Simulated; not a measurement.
# CsCaH3: one candidate structure, part 2 of 2

Where does CsCaH3 go from the start given, rhombohedral perovskite type (R-3c, No. 167)?

DFT PBE, scalar-relativistic, plane waves, PAW. The steps go on from the part before.

### 4 Second relaxation (candidate A)

The input, input.yaml:

```yaml
crystal:
  lattice:
    - [3.2683358107, 1.8869745601, 5.335788008]
    - [-3.2683358107, 1.8869745601, 5.335788008]
    - [0.0, -3.7739491202, 5.335788008]
  atoms:
    - { symbol: Cs, position: [0.75, 0.75, 0.75] }
    - { symbol: Cs, position: [0.25, 0.25, 0.25] }
    - { symbol: Ca, position: [0.5, 0.5, 0.5] }
    - { symbol: Ca, position: [0.0, 0.0, 0.0] }
    - { symbol: H, position: [0.2496769645, 0.2503230355, 0.75] }
    - { symbol: H, position: [0.2503230355, 0.75, 0.2496769645] }
    - { symbol: H, position: [0.7503230355, 0.7496769645, 0.25] }
    - { symbol: H, position: [0.25, 0.7503230355, 0.7496769645] }
    - { symbol: H, position: [0.7496769645, 0.25, 0.7503230355] }
    - { symbol: H, position: [0.75, 0.2496769645, 0.2503230355] }
basis:
  ecutwfc: 420
kpoints:
  mp_grid: { grid: [6, 6, 6] }
hamiltonian:
  xc: pbe
scf:
  occupations: { method: gaussian, width: 0.02 }
output:
  forces: true
  stress: true
  eigenvalues: true
  write_density: true
  write_potential: true
  elf: true
  volumetric_format: npy
relax:
  adjacent_minimum: "off"
  f_tol: 0.01
  max_steps: 80
  cell: { stress_tol: 0.05 }
```

On the command line:

```bash
$ dft run input.yaml --threads 1 --pin off --max-ram 2560MiB --backend cpu --events-out ev --progress --plain --runs-dir out
```

The program printed (excerpt; [...] marks lines left out):

```text
Warning: RAYON_NUM_THREADS=1 ignored (pool sized by the plan → 1); use --threads N
[...]
Pseudopotentials: kind: paw
Pseudopotential: Cs, paw, valence charge 9, recommended cutoff 420 eV (normal), Cs.paw
Pseudopotential: Ca, paw, valence charge 10, recommended cutoff 420 eV (normal), Ca.paw
Pseudopotential: H, paw, valence charge 1, recommended cutoff 420 eV (normal), H.paw
Functional definition: PBE
[...]
Crystal: 10 atoms, lattice volume = 197.443 Å³
Basis set: ecut = 420 eV, 3839 PW (Γ), exchange–correlation on 90×90×90 points (8 copies of the dense FFT grid, shifted against one another)
Bands: 32, of which v1, the nominal top of the filled ones, is band 22 counted from 1 (21 counted from 0)
Symmetry: 12 space group operations
Space group: R-3c (ITA 167), of the structure as read, at distance tolerance 5.8e-5 Å
k-points: 32 of 216
[...]
--- Relaxed structure (1 steps of the walk, 1 accepted, 1 SCFs on fresh bases) ---
  F+E_penalty+E_count = -15074.41649526 eV   max|allowed force component| = 1.006e-3 eV/Å   (the final SCF, on the basis selected at the relaxed cell)
  cell:  # Å, volume = 197.4434 Å³
    - [3.268335810691566, 1.8869745601048693, 5.335788008]
    - [-3.268335810691566, 1.8869745601048693, 5.335788008]
    - [0.0, -3.773949120209739, 5.335788008]
  atoms:
    - { symbol: Cs, position: [0.75, 0.75, 0.75] }
    - { symbol: Cs, position: [0.25, 0.25, 0.25] }
    - { symbol: Ca, position: [0.5, 0.5, 0.5] }
    - { symbol: Ca, position: [0.0, 0.0, 0.0] }
    - { symbol: H, position: [0.24967696450000001, 0.2503230355, 0.75] }
    - { symbol: H, position: [0.2503230355, 0.75, 0.2496769645] }
    - { symbol: H, position: [0.7503230355, 0.7496769645, 0.24999999999999994] }
    - { symbol: H, position: [0.25, 0.7503230355, 0.7496769645] }
    - { symbol: H, position: [0.7496769645000001, 0.25000000000000017, 0.7503230355] }
    - { symbol: H, position: [0.75, 0.2496769645, 0.2503230355] }
```

Wall time 22 s (1 thread of Arm Neoverse V2, shared host); peak memory 0.51 GiB.

The steps of the relaxation:

```
step  energy from step 1 (eV/cell)  largest force component (eV/Å)  pressure (GPa)  volume (Å³)
   1                        0.0000                          0.0010            0.03       197.44
   2                        0.0000                          0.0010            0.03       197.44
```

Step 1 is the start. Step 2 repeats the geometry before it on a plane-wave basis chosen anew for that cell, so its energy need not be comparable with the rows above.

|  | before | after | change |
| --- | --- | --- | --- |
| a (Å) | 6.536 | 6.536 | 0.0 % |
| b (Å) | 6.536 | 6.536 | 0.0 % |
| c (Å) | 6.536 | 6.536 | 0.0 % |
| volume (Å³/atom) | 19.74 | 19.74 | 0.0 % |
| shortest distance (Å) | 2.311 | 2.311 | 0.0 % |
| space group (0.01 Å) | Pm-3m | Pm-3m | same |

Density in a lattice plane of the grid's cell (edges 6.54 and 6.54 Å, at 0.250 of the third edge), which holds Cs and H.

Values in e/Å³, 12 rows by 12 columns:
```
0.06 0.09 0.12 0.09 0.05 0.04 0.05 0.08 0.12 0.09 0.06 0.06
0.06 0.14 0.40 0.42 0.12 0.04 0.04 0.12 0.39 0.43 0.15 0.06
0.04 0.09 0.43 1.53 0.40 0.09 0.04 0.09 0.41 1.53 0.42 0.09
0.04 0.04 0.12 0.39 0.40 0.14 0.06 0.06 0.14 0.40 0.38 0.12
0.05 0.04 0.05 0.08 0.12 0.09 0.06 0.06 0.06 0.09 0.12 0.08
0.08 0.16 0.16 0.09 0.05 0.04 0.04 0.06 0.06 0.04 0.04 0.05
0.15 0.55 0.82 0.57 0.16 0.04 0.04 0.09 0.14 0.09 0.04 0.04
0.15 0.84 1.01 0.99 0.84 0.16 0.05 0.12 0.40 0.41 0.13 0.05
0.08 0.57 0.96 0.05 0.99 0.57 0.09 0.08 0.39 1.53 0.42 0.09
0.05 0.17 0.82 0.96 1.01 0.82 0.16 0.05 0.12 0.42 0.39 0.12
0.04 0.04 0.17 0.57 0.84 0.55 0.16 0.04 0.04 0.09 0.14 0.09
0.04 0.04 0.05 0.08 0.15 0.15 0.08 0.05 0.04 0.04 0.06 0.06
```
Columns run along the first of these edges and rows up along the second, over one cell in 12 and 12 even steps from the bottom left corner. Atoms in the plane (fractional): Cs at (0.25, 0.25), H at (0.25, 0.75), H at (0.75, 0.75), H at (0.75, 0.25).

ELF in the same plane.

Ten even steps from ' ' (0.01) to '@' (1.00):
```
  ..--++++--..    ....      ::==**==..          
  ..**@@@@@@##==..        ::**@@@@@@##--        
  ::##@@@@@@@@@@##--    ..==@@@@@@@@@@@@==      
  ..**@@@@@@@@@@@@##::    --%%@@@@@@@@@@@@++..  
  ..++@@@@@@@@@@@@@@++..  ..++@@@@@@@@@@@@@@++..
    ::%%@@@@@@@@@@@@**..    ..++@@@@@@@@@@@@%%--
      --##@@@@@@@@@@**..      ..==%%@@@@@@@@%%==
        ..==##@@@@@@**..          --##@@@@@@**::
    ....    ..::++++--..            ..==++==::  
..--==++==--..    ..                    ..      
--**##%%%%%%**==..        ..::::::::..        ..
++##%%%%%%%%%%%%**--    ..==##%%%%%%##++::    ..
++%%%%%%##**##%%%%##--    ==@@@@@@@@@@@@##::  ..
--##%%%%==  ..++%%%%##::  ::%%@@@@@@@@@@@@##..  
..++%%%%++    ..++%%%%**..  ==@@@@@@@@@@@@@@++  
  ::##%%%%++....==%%%%##--  ..##@@@@@@@@@@@@%%::
    --##%%%%##**##%%%%%%++..  ::%%@@@@@@@@@@@@==
      --**%%%%%%%%%%%%##++..    ::++##%%%%%%##--
        ..==**##%%%%##**--..        ..::::::::..
            ..--==++==--..                      
```
Columns run along the first of these edges and rows up along the second, over one cell in 24 and 20 even steps from the bottom left corner. Atoms in the plane (fractional): Cs at (0.25, 0.25), H at (0.25, 0.75), H at (0.75, 0.75), H at (0.75, 0.25).

Both are smooth fields of the valence electrons: close to the nuclei they are not physical.

Outside the cores ELF peaks at 1.00 at H.

### 5 Changed: occupations.method methfessel_paxton, occupations.width 0.15, accuracy low, total_charge 1, ecutwfc left out

input.yaml, as its differences from that of step 4:

```diff
@@ -16,4 +16,2 @@
     - { symbol: H, position: [0.75, 0.2496769645, 0.2503230355] }
-basis:
-  ecutwfc: 420
 kpoints:
@@ -23,15 +21,8 @@
 scf:
-  occupations: { method: gaussian, width: 0.02 }
+  occupations: { method: methfessel_paxton, width: 0.15 }
 output:
   forces: true
+  eigenvalues: true
   stress: true
-  eigenvalues: true
-  write_density: true
-  write_potential: true
-  elf: true
-  volumetric_format: npy
-relax:
-  adjacent_minimum: "off"
-  f_tol: 0.01
-  max_steps: 80
-  cell: { stress_tol: 0.05 }
+accuracy: low
+total_charge: 1
```

On the command line:

```bash
$ dft run input.yaml --threads 1 --pin off --max-ram 2560MiB --backend cpu --events-out ev --progress --plain --runs-dir out
```

The program printed (excerpt; [...] marks lines left out):

```text
Warning: RAYON_NUM_THREADS=1 ignored (pool sized by the plan → 1); use --threads N
[...]
Pseudopotentials: kind: paw
Pseudopotential: Cs, paw, valence charge 9, recommended cutoff 420 eV (normal), Cs.paw
Pseudopotential: Ca, paw, valence charge 10, recommended cutoff 420 eV (normal), Ca.paw
Pseudopotential: H, paw, valence charge 1, recommended cutoff 420 eV (normal), H.paw
Functional definition: PBE
[...]
Crystal: 10 atoms, lattice volume = 197.443 Å³
Basis set: ecut = 420 eV, 3839 PW (Γ), exchange–correlation on 90×90×90 points (8 copies of the dense FFT grid, shifted against one another)
Bands: 32, of which v1, the nominal top of the filled ones, is band 22 counted from 1 (21 counted from 0)
Symmetry: 12 space group operations
Space group: R-3c (ITA 167), of the structure as read, at distance tolerance 5.8e-5 Å
k-points: 32 of 216
[...]
Free energy (F): -15077.128837 eV
[...]
E sigma→0 (E₀):  -15077.130088 eV
Entropy (-TS):   0.005006 eV (0.501 meV/atom)
Fermi energy:    2.560357 eV
[...]
--- Forces (eV/Å), atoms counted from 1 ---
  atom   1  Cs    -0.00000000     0.00000000     0.00000000
  atom   2  Cs     0.00000000    -0.00000000     0.00000000
  atom   3  Ca     0.00000000    -0.00000000     0.00000000
  atom   4  Ca     0.00000000    -0.00000000     0.00000000
  atom   5  H      0.00079264     0.00000000     0.00000000
  atom   6  H     -0.00039632    -0.00068645     0.00000000
  atom   7  H     -0.00079264    -0.00000000     0.00000000
  atom   8  H      0.00039632    -0.00068645     0.00000000
[...]
--- Stress (GPa, compression-positive) ---
        3.092962       0.000000       0.000000
        0.000000       3.092962      -0.000000
        0.000000      -0.000000       3.097583
  P = ⅓ Tr σ = 3.0945 GPa (30.945 kbar)
--- Band table (eV; the first three rows and the last of 32) ---
[...]
```

Run time: 11 s. Hardware: 1 thread of Arm Neoverse V2, shared host; peak memory 0.49 GiB.

```tsv
run	ending	energy change	pressure (GPa)	gap (eV)	force (eV/Å)	cycles	time
step 4	converged	-	0.0	3.16	0.00	-	22 s
variant	converged	not comparable	3.1	0.00	0.00	8	11 s
```

After a change of charge the difference of the totals has no physical meaning; the pressure goes from 0.0 to 3.1 GPa and the Fermi level moves into a band, so no gap parts filled from empty levels (it was 3.16 eV). The smearing changed too.

### 6 Results

The summary covers parts 1 to 2. Changes of volume or cell count from the first structure of part 1.

Formation energies count from the elements, computed with the same settings in runs not shown here.

Rows marked E are candidates relaxed earlier by the same steps.

| candidate | start | space group at the end | atoms | volume (Å³/atom) | energy above the lowest (meV/atom) | gap on the mesh (eV) | formation energy (eV/atom) |
| --- | --- | --- | --- | --- | --- | --- | --- |
| A | rhombohedral perovskite type (R-3c, No. 167) | Pm-3m | 10 | 19.74 | 0.0 | 3.16 | -0.393 |
| E1 | CeGa3Cu type (I4mm, No. 107) | I4mm | 5 | 32.62 | 141.6 | 2.73 | -0.252 |

What this shows: The lowest is A, in Pm-3m; E1 follows 142 meV/atom higher. Other structures, not tried here, may lie lower. Candidate A ended in another space group than at the start: R-3c to Pm-3m. With -0.39 eV/atom the lowest lies under the elements, which doesn't yet make it stable against other compounds of them.

The gaps are Kohn-Sham values of a semilocal functional, not quasiparticle or optical gaps. Such gaps usually fall short of the measured ones.
